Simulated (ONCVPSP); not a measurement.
**Pseudopotential generation for As: ONCV, PBE**

Do these settings give a usable potential? It is generated, then checked for transferability, scattering, ghosts and hardness.

Program: ONCVPSP 4.0.1.1 (patched build). Reference atom: PBE, scalar-relativistic, spherical and spin-unpolarised. All values are calculated.

## (1) The design

The settings as typed:

- element: arsenic (As, Z = 33)
- type: optimised norm-conserving Vanderbilt (ONCV)
- frozen core: [Ne]
- valence charge: 23
- reference configuration: 3s2 3p6 3d10 4s2 4p2 (charge +1)
- partial waves: 3s+4s: rc 1.20 bohr, ncon 4, nbas 8, qcut 8 1/bohr, 2 projectors; 3p+4p: rc 1.15 bohr, ncon 3, nbas 8, qcut 11.7 1/bohr, 2 projectors; 3d: rc 0.80 bohr, ncon 3, nbas 7, qcut 18.6 1/bohr, 3 projectors, debl 3 Ha
- local potential: polynomial inside 0.80 bohr (lpopt 5, dvloc0 3 Ha)
- core correction: Teter function, fcfact 2.25, rcfact 1.45

An earlier all-electron run gives the scale for the radii.

All-electron outer shells of the reference configuration (PBE, scalar-relativistic, ld1.x):

| shell | level (eV) | outermost node (bohr) | outermost maximum (bohr) |
| --- | --- | --- | --- |
| 2s | -1496.57 | 0.06 | 0.17 |
| 2p | -1313.47 | – | 0.14 |
| 3s | -200.08 | 0.25 | 0.52 |
| 3p | -143.45 | 0.22 | 0.52 |
| 3d | -50.40 | – | 0.47 |
| 4s | -23.36 | 0.73 | 1.59 |
| 4p | -13.34 | 0.78 | 1.90 |

## (2) Generating the potential

The input, As.dat:

```
# ATOM AND REFERENCE CONFIGURATION
# atsym  z   nc   nv     iexc    psfile
  As 33.00    3    5        4      upf
#
#   n    l    f
    1    0    2.00
    2    0    2.00
    2    1    6.00
    3    0    2.00
    3    1    6.00
    3    2   10.00
    4    0    2.00
    4    1    2.00
#
# PSEUDOPOTENTIAL AND OPTIMIZATION
# lmax
    2
#
#   l,   rc,      ep,       ncon, nbas, qcut
    0    1.20    0.00    4    8    8.00
    1    1.15    0.00    3    8   11.70
    2    0.80    0.00    3    7   18.60
#
# LOCAL POTENTIAL
# lloc, lpopt,  rc(5),   dvloc0
    4    5    0.80    3.00
#
# VANDERBILT-KLEINMAN-BYLANDER PROJECTORs
# l, nproj, debl
    0    2    0.70
    1    2    0.30
    2    3    3.00
#
# MODEL CORE CHARGE
# icmod, fcfact, rcfact
    3    2.25    1.45
#
# LOG DERIVATIVE ANALYSIS
# epsh1, epsh2, depsh
   -9.00    5.00    0.04
#
# OUTPUT GRID
# rlmax, drl
    6.00    0.01
#
# TEST CONFIGURATIONS
# ncnf
    4
# nvcnf
#   n    l    f
    5
    3    0    2.00
    3    1    6.00
    3    2   10.00
    4    0    2.00
    4    1    3.00
#
    5
    3    0    2.00
    3    1    6.00
    3    2   10.00
    4    0    2.00
    4    1    1.00
#
    5
    3    0    2.00
    3    1    6.00
    3    2   10.00
    4    0    2.00
    4    1    0.00
#
    5
    3    0    2.00
    3    1    6.00
    3    2   10.00
    4    0    1.00
    4    1    0.00
#
```

Run with:

```sh
$ oncvpsp.x < As.dat > As.out
```

What the program wrote to As.out (without the consistency checks and plot data):

```text
ONCVPSP  (Optimized Norm-Conservinng Vanderbilt PSeudopotential)
scalar-relativistic version 4.0.1.1, modified

#   n    l    f        energy (Ha)
    1    0    2.00    -4.3104793E+02
    2    0    2.00    -5.4997736E+01
    2    1    6.00    -4.8269036E+01
    3    0    2.00    -7.3527446E+00
    3    1    6.00    -5.2716713E+00
    3    2   10.00    -1.8521327E+00
    4    0    2.00    -8.5830378E-01
    4    1    2.00    -4.9022998E-01

Reference configufation results
  iterations    22
  all-electron total energy (Ha)   -2.26047028D+03

Begin loop to  construct optimized pseudo wave functions
and semi-local pseudopoentials for all angular momenta

Calculating optimized projector #   1

 for l=   0

    Fraction of norm inside rc  0.985632
    Optimizing pswf for qcut=   8.01 a_B^-1,  ecut=  32.07 Ha
    Residual kinetic energy error=  9.13D-06 Ha

    Energy error per electron        Cutoff
         Ha          eV             Ha
         0.01000     0.27211       19.35
         0.00100     0.02721       24.39
         0.00010     0.00272       28.56
         0.00001     0.00027       31.93

Calculating optimized projector #   2

 for l=   0

    Fraction of norm inside rc  0.133666
    Optimizing pswf for qcut=   8.01 a_B^-1,  ecut=  32.07 Ha
    Residual kinetic energy error=  1.38D-04 Ha

    Energy error per electron        Cutoff
         Ha          eV             Ha
         0.01000     0.27211       15.37
         0.00100     0.02721       20.17
         0.00010     0.00272       37.71
         0.00001     0.00027      151.82

Calculating optimized projector #   1

 for l=   1

    Fraction of norm inside rc  0.966777
    Optimizing pswf for qcut=  11.69 a_B^-1,  ecut=  68.35 Ha
    Residual kinetic energy error=  2.77D-06 Ha

    Energy error per electron        Cutoff
         Ha          eV             Ha
         0.01000     0.27211       43.17
         0.00100     0.02721       52.01
         0.00010     0.00272       58.97
         0.00001     0.00027       64.68

Calculating optimized projector #   2

 for l=   1

    Fraction of norm inside rc  0.056811
    Optimizing pswf for qcut=  11.69 a_B^-1,  ecut=  68.35 Ha
    Residual kinetic energy error=  1.30D-06 Ha

    Energy error per electron        Cutoff
         Ha          eV             Ha
         0.01000     0.27211       34.75
         0.00100     0.02721       46.00
         0.00010     0.00272       55.51
         0.00001     0.00027       62.57

   Wellstate for l =  2  n =  5
     eigenvalue =   1.1479
     asymptotic potential =   1.6479
     half-point radius =  3.6535

   Wellstate for l =  2  n =  5
     eigenvalue =   4.1479
     asymptotic potential =   4.6479
     half-point radius =  1.9487

Calculating optimized projector #   1

 for l=   2

    Fraction of norm inside rc  0.711367
    Optimizing pswf for qcut=  18.62 a_B^-1,  ecut= 173.33 Ha
    Residual kinetic energy error=  9.12D-06 Ha

    Energy error per electron        Cutoff
         Ha          eV             Ha
         0.01000     0.27211      122.10
         0.00100     0.02721      141.99
         0.00010     0.00272      157.03
         0.00001     0.00027      172.75

Calculating optimized projector #   2

 for l=   2

    Fraction of norm inside rc  0.027495
    Optimizing pswf for qcut=  18.62 a_B^-1,  ecut= 173.33 Ha
    Residual kinetic energy error=  1.68D-06 Ha

    Energy error per electron        Cutoff
         Ha          eV             Ha
         0.01000     0.27211       96.78
         0.00100     0.02721      124.68
         0.00010     0.00272      146.16
         0.00001     0.00027      162.41

Calculating optimized projector #   3

 for l=   2

    Fraction of norm inside rc  0.038479
    Optimizing pswf for qcut=  18.62 a_B^-1,  ecut= 173.33 Ha
    Residual kinetic energy error=  9.75D-06 Ha

    Energy error per electron        Cutoff
         Ha          eV             Ha
         0.01000     0.27211      111.61
         0.00100     0.02721      137.97
         0.00010     0.00272      157.01
         0.00001     0.00027      173.23

Construct Vanderbilt / Kleinmman-Bylander projectors

B matrix Hermiticity error, ll=   0
   1   2    1.3611E-03

  Orthonormal projector coefficients  9.9672E+00  1.4052E+00

B matrix Hermiticity error, ll=   1
   1   2    7.2592E-04

  Orthonormal projector coefficients -2.6338E+00 -7.6684E-01

B matrix Hermiticity error, ll=   2
   1   2   -3.8315E-04
   1   3   -9.6239E-04
   2   3   -1.2414E-04

  Orthonormal projector coefficients -3.4656E+01 -1.5278E+01 -3.0333E+00

Model core correction analysis
  based on d2Exc/dn_idn_j

d2excae - all-electron derivatives

   -4.789533D-02   -4.498651D-02   -3.670795D-02   -3.331837D-03
   -1.897391D-03
   -4.498663D-02   -4.389370D-02   -3.632880D-02   -3.794353D-03
   -2.150835D-03
   -3.670825D-02   -3.632897D-02   -3.599275D-02   -6.241214D-03
   -3.480885D-03
   -3.331655D-03   -3.794100D-03   -6.240757D-03   -3.513575D-02
   -3.017199D-02
   -1.897349D-03   -2.150754D-03   -3.480624D-03   -3.017045D-02
   -3.147497D-02

d2excps - pseudofunction derivatives with no core correction

   -6.239910D-02   -4.428100D-02   -4.051216D-02   -5.396015D-03
   -2.214017D-03
   -4.428226D-02   -4.379331D-02   -4.017085D-02   -3.640517D-03
   -2.130044D-03
   -4.051336D-02   -4.017094D-02   -3.880958D-02   -6.391421D-03
   -3.713061D-03
   -5.396409D-03   -3.640247D-03   -6.390968D-03   -3.535543D-02
   -3.018169D-02
   -2.214082D-03   -2.129958D-03   -3.712807D-03   -3.018016D-02
   -3.147636D-02

rms 2nd derivative error    3.386708E-03

rmatch, rhocmatch    0.2880  161.7141

Teter function model core charge with specified parameters

d2excps - pseudofunction derivatives with core correction

   -4.592244D-02   -4.127666D-02   -3.850462D-02   -3.557475D-03
   -1.962483D-03
   -4.127658D-02   -4.260696D-02   -3.897331D-02   -3.324382D-03
   -2.028923D-03
   -3.850463D-02   -3.897341D-02   -3.745037D-02   -6.197321D-03
   -3.616872D-03
   -3.557288D-03   -3.324108D-03   -6.196865D-03   -3.514999D-02
   -3.015571D-02
   -1.962433D-03   -2.028837D-03   -3.616618D-03   -3.015417D-02
   -3.146824D-02

rms 2nd derivative error    1.500200E-03

Pseudoatom total energy -329.988173

Diagnostic tests using Vanderbilt-Kleinman-Bylander pseudopotentials
  1 or more projectors used as specified by nproj input data

   l    rcore       rmatch      e in        delta e   norm test  slope test

   0   1.2029503   1.2394745  -7.3527446   0.0000177   1.0003228   1.0002736
   0   1.2029503   1.2394745  -0.8583038   0.0000086   1.0000525   1.0000350

   1   1.1536175   1.1886438  -5.2716713  -0.0000450   1.0003633   1.0003461
   1   1.1536175   1.1886438  -0.4902300   0.0000145   1.0000542   1.0000542

   2   0.8009124   0.8252298  -1.8521327  -0.0001294   1.0002530   1.0002408
   2   0.8009124   0.8252298   1.1478673  -0.0000285   1.0005493   1.0005493
   2   0.8009124   0.8252298   4.1478673   0.0000898   1.0006928   1.0006928

 Testing for bound ghosts
   n   l    E NL Schr. Eq   E Basis Diag.   E Cutoff

   1   0       -7.352727       -7.352726    183.34
   2   0       -0.858295       -0.813824    183.34

   2   1       -5.271716       -5.271697    229.00
   3   1       -0.490215       -0.349865    229.00

   3   2       -1.852262       -1.844081    537.03

 Testing for highly-localized positive-energy ghosts
       l    <radius>/rc     E Basis Diag.   E Cutoff

Test configuration 0

   n   l     f        eae           eps        diff
   1   0  2.0000 -431.04793338
   2   0  2.0000  -54.99773572
   2   1  6.0000  -48.26903610
   3   0  2.0000   -7.35274464   -7.35272697    1.77D-05
   3   1  6.0000   -5.27167127   -5.27171630   -4.50D-05
   3   2 10.0000   -1.85213267   -1.85226209   -1.29D-04
   4   0  2.0000   -0.85830378   -0.85829517    8.61D-06
   4   1  2.0000   -0.49022998   -0.49021546    1.45D-05

    Total energies and differences
      AE_ref= -2.26047028D+03  AE_tst= -2.26047028D+03  dif=  0.00D+00
      PS_ref= -3.29988173D+02  PS_tst= -3.29988173D+02  dif=  5.68D-14
      PSP excitation error= -5.68D-14

Test configuration 1

   n   l     f        eae           eps        diff
   1   0  2.0000 -430.68474654
   2   0  2.0000  -54.63741766
   2   1  6.0000  -47.90834793
   3   0  2.0000   -6.99360286   -6.99375771   -1.55D-04
   3   1  6.0000   -4.91255763   -4.91271050   -1.53D-04
   3   2 10.0000   -1.49369658   -1.49385920   -1.63D-04
   4   0  2.0000   -0.53265325   -0.53265543   -2.18D-06
   4   1  3.0000   -0.19091332   -0.19090516    8.15D-06

    Total energies and differences
      AE_ref= -2.26047028D+03  AE_tst= -2.26080651D+03  dif= -3.36D-01
      PS_ref= -3.29988173D+02  PS_tst= -3.30324438D+02  dif= -3.36D-01
      PSP excitation error=  3.69D-05

Test configuration 2

   n   l     f        eae           eps        diff
   1   0  2.0000 -431.48242963
   2   0  2.0000  -55.42607330
   2   1  6.0000  -48.69813149
   3   0  2.0000   -7.77848885   -7.77829561    1.93D-04
   3   1  6.0000   -5.69728781   -5.69714411    1.44D-04
   3   2 10.0000   -2.27619489   -2.27629539   -1.01D-04
   4   0  2.0000   -1.22918273   -1.22915873    2.40D-05
   4   1  1.0000   -0.83306953   -0.83303826    3.13D-05

    Total energies and differences
      AE_ref= -2.26047028D+03  AE_tst= -2.25981179D+03  dif=  6.58D-01
      PS_ref= -3.29988173D+02  PS_tst= -3.29329611D+02  dif=  6.59D-01
      PSP excitation error= -7.34D-05

Test configuration 3

   n   l     f        eae           eps        diff
   1   0  2.0000 -431.97662462
   2   0  2.0000  -55.91023323
   2   1  6.0000  -49.18349980
   3   0  2.0000   -8.25834629   -8.25799609    3.50D-04
   3   1  6.0000   -6.17686237   -6.17643650    4.26D-04
   3   2 10.0000   -2.75313011   -2.75317978   -4.97D-05
   4   0  2.0000   -1.63281311   -1.63276646    4.67D-05

    Total energies and differences
      AE_ref= -2.26047028D+03  AE_tst= -2.25879371D+03  dif=  1.68D+00
      PS_ref= -3.29988173D+02  PS_tst= -3.28311142D+02  dif=  1.68D+00
      PSP excitation error= -4.62D-04

Test configuration 4

   n   l     f        eae           eps        diff
   1   0  2.0000 -432.57970645
   2   0  2.0000  -56.49755950
   2   1  6.0000  -49.77221425
   3   0  2.0000   -8.84111004   -8.84282105   -1.71D-03
   3   1  6.0000   -6.75872934   -6.75860128    1.28D-04
   3   2 10.0000   -3.32949030   -3.33028721   -7.97D-04
   4   0  1.0000   -2.09381070   -2.09398877   -1.78D-04

    Total energies and differences
      AE_ref= -2.26047028D+03  AE_tst= -2.25693244D+03  dif=  3.54D+00
      PS_ref= -3.29988173D+02  PS_tst= -3.26449608D+02  dif=  3.54D+00
      PSP excitation error= -7.30D-04
```

It took 6.7 s on 1 thread of Neoverse-N1, shared host.

All-electron and pseudo partial waves u(r) = r·R(r), from the program's wave files:

```
r (bohr)    3s AE   3s PS
   0.060  -0.0222  0.2600
   0.120  -0.7374  0.5083
   0.180  -0.6257  0.7339
   0.240  -0.0785  0.9279
   0.300   0.5204  1.0830
   0.360   0.9910  1.1954
   0.420   1.2870  1.2636
   0.480   1.4250  1.2888
   0.540   1.4450  1.2749
   0.600   1.3861  1.2278
   0.660   1.2796  1.1538
   0.720   1.1498  1.0606
   0.780   1.0125  0.9555
   0.840   0.8780  0.8453
   0.900   0.7522  0.7358
   0.960   0.6384  0.6313
   1.020   0.5375  0.5351
   1.080   0.4497  0.4491
   1.140   0.3742  0.3741
   1.200   0.3101  0.3100
   1.260   0.2560  0.2559
   1.320   0.2106  0.2105
   1.380   0.1728  0.1727
   1.440   0.1415  0.1414
   1.500   0.1156  0.1155
   1.560   0.0943  0.0942
```

Densities times 4π (e/bohr³); a dash where the program caps the true core:

| r (bohr) | pseudo valence | true core | model core |
| --- | --- | --- | --- |
| 0.060 | 46.02 | – | 340.8 |
| 0.180 | 90.46 | – | 200 |
| 0.300 | 162.5 | 127.7 | 64.76 |
| 0.420 | 161.6 | 10.5 | 9.624 |
| 0.540 | 105.2 | 0.8105 | 0.3579 |
| 0.660 | 56.76 | 0.06055 | 0.004742 |
| 0.780 | 29.03 | 0.004585 | 0.001413 |
| 0.900 | 14.71 | 0.0003468 | 0.0003294 |
| 1.020 | 7.789 | 2.682e-05 | 1.58e-05 |
| 1.140 | 4.492 | 2.096e-06 | 3.517e-05 |
| 1.260 | 2.862 | 1.629e-07 | 0 |
| 1.380 | 1.995 | 0 | 0 |
| 1.500 | 1.488 | 0 | 0 |

## (3) Transferability, from the output's test configurations

Excitation and ionisation energies from 3s2 3p6 3d10 4s2 4p2, with the error of the potential.

| valence configuration | charge | ΔE all-electron (eV) | error AE − PS (meV) |
| --- | --- | --- | --- |
| 3s2 3p6 3d10 4s2 4p3 | 0 | -9.149 | +1.0 |
| 3s2 3p6 3d10 4s2 4p1 | +2 | 17.918 | -2.0 |
| 3s2 3p6 3d10 4s2 4p0 | +3 | 45.622 | -13 |
| 3s2 3p6 3d10 4s1 4p0 | +4 | 96.269 | -20 |

## (4) Scattering by logarithmic derivatives

Taken from the files of the generation run. The phase is arctan(r·R′/R) of the radial function R, unwrapped, with energies in Ha. A pole is an energy at which the radial function vanishes at the test radius. The pseudo phase is shifted by a multiple of π to meet the all-electron one at the reference energy. Levels narrower than the energy grid can be missing from the poles. The last column is the largest difference on the grid between −0.5 and +0.5 Ha.

| channel | radius (bohr) | reference (Ha) | poles AE | poles PS | window around the reference with phases within 0.05 rad (Ha) | largest difference near zero (rad) |
| --- | --- | --- | --- | --- | --- | --- |
| s | 1.22 | -0.86 | -7.07 | -7.07 | the whole range | 0.001 |
| p | 1.17 | -0.49 | -4.77 | -4.77 | the whole range | 0.000 |
| d | 0.81 | -1.85 | 1.35 | 1.35 | the whole range | 0.000 |

Phases (rad) along the scan:

```
E (Ha)    s AE    s PS    d AE    d PS
 -8.96   1.161   1.161   1.054   1.054
 -8.24   0.933   0.933   1.003   1.003
 -7.52  -1.090  -1.090   0.935   0.935
 -6.80  -1.661  -1.661   0.843   0.843
 -6.08  -1.779  -1.779   0.713   0.713
 -5.36  -1.848  -1.848   0.520   0.520
 -4.64  -1.910  -1.910   0.231   0.231
 -3.92  -1.979  -1.979  -0.164  -0.164
 -3.20  -2.067  -2.067  -0.582  -0.582
 -2.48  -2.194  -2.194  -0.912  -0.912
 -1.76  -2.393  -2.393  -1.138  -1.138
 -1.04  -2.724  -2.724  -1.292  -1.292
 -0.32  -3.223  -3.223  -1.401  -1.401
  0.40  -3.725  -3.726  -1.485  -1.485
  1.12  -4.062  -4.063  -1.552  -1.552
  1.84  -4.263  -4.264  -1.609  -1.609
  2.56  -4.388  -4.390  -1.660  -1.660
  3.28  -4.473  -4.475  -1.709  -1.709
  4.00  -4.534  -4.537  -1.757  -1.757
  4.72  -4.580  -4.584  -1.808  -1.808
```

## (5) Plane-wave cutoff and ghosts

From the same output: the cutoffs (Ha) at which the residual kinetic energy of the hardest occupied pseudo-wave falls to 1 and 0.1 mHa per electron are 142 Ha and 157 Ha.

The program's own ghost test: no bound ghost flagged; no localised positive-energy state flagged.

Cutoff (Ha) at which the first wave of each channel reaches a given error (Ha per electron):

```
  error     s     p      d
1.0e-02  19.4  43.2  122.1
3.2e-03  21.9  47.7  132.3
1.0e-03  24.4  52.0  142.0
3.2e-04  26.4  55.8  150.2
1.0e-04  28.6  59.0  157.0
3.2e-05  30.2  62.0  164.7
1.0e-05  31.9  64.7  172.7
```

## (6) What came out

```
                                                quantity                              value
  cutoffs for 1 and 0.1 mHa per electron, occupied waves                  142 Ha and 157 Ha
                                            bound ghosts                         none found
                                          GHOST(+) flags                 none at low energy
                            largest test error (AE − PS)  -20 meV, for 3s2 3p6 3d10 4s1 4p0
largest phase difference near zero energy, channels read                          0.001 rad
 rms error of d²Exc/dn², without and with the model core                  3.39 and 1.50 mHa
```

What this shows: The worst unpolarised test, 3s2 3p6 3d10 4s1 4p0, is off by 20 meV on 96.3 eV; by total energies transferability rates as good. By its cutoff, 142 Ha for the looser tolerance, it is very hard. At the looser tolerance the 3d wave is the slowest; 3p needs 52 Ha. It is free of bound ghosts as far as tested. Near zero energy the phases of the channels with partial waves agree within 0.001 rad. All of this concerns the isolated atom, not yet a solid.
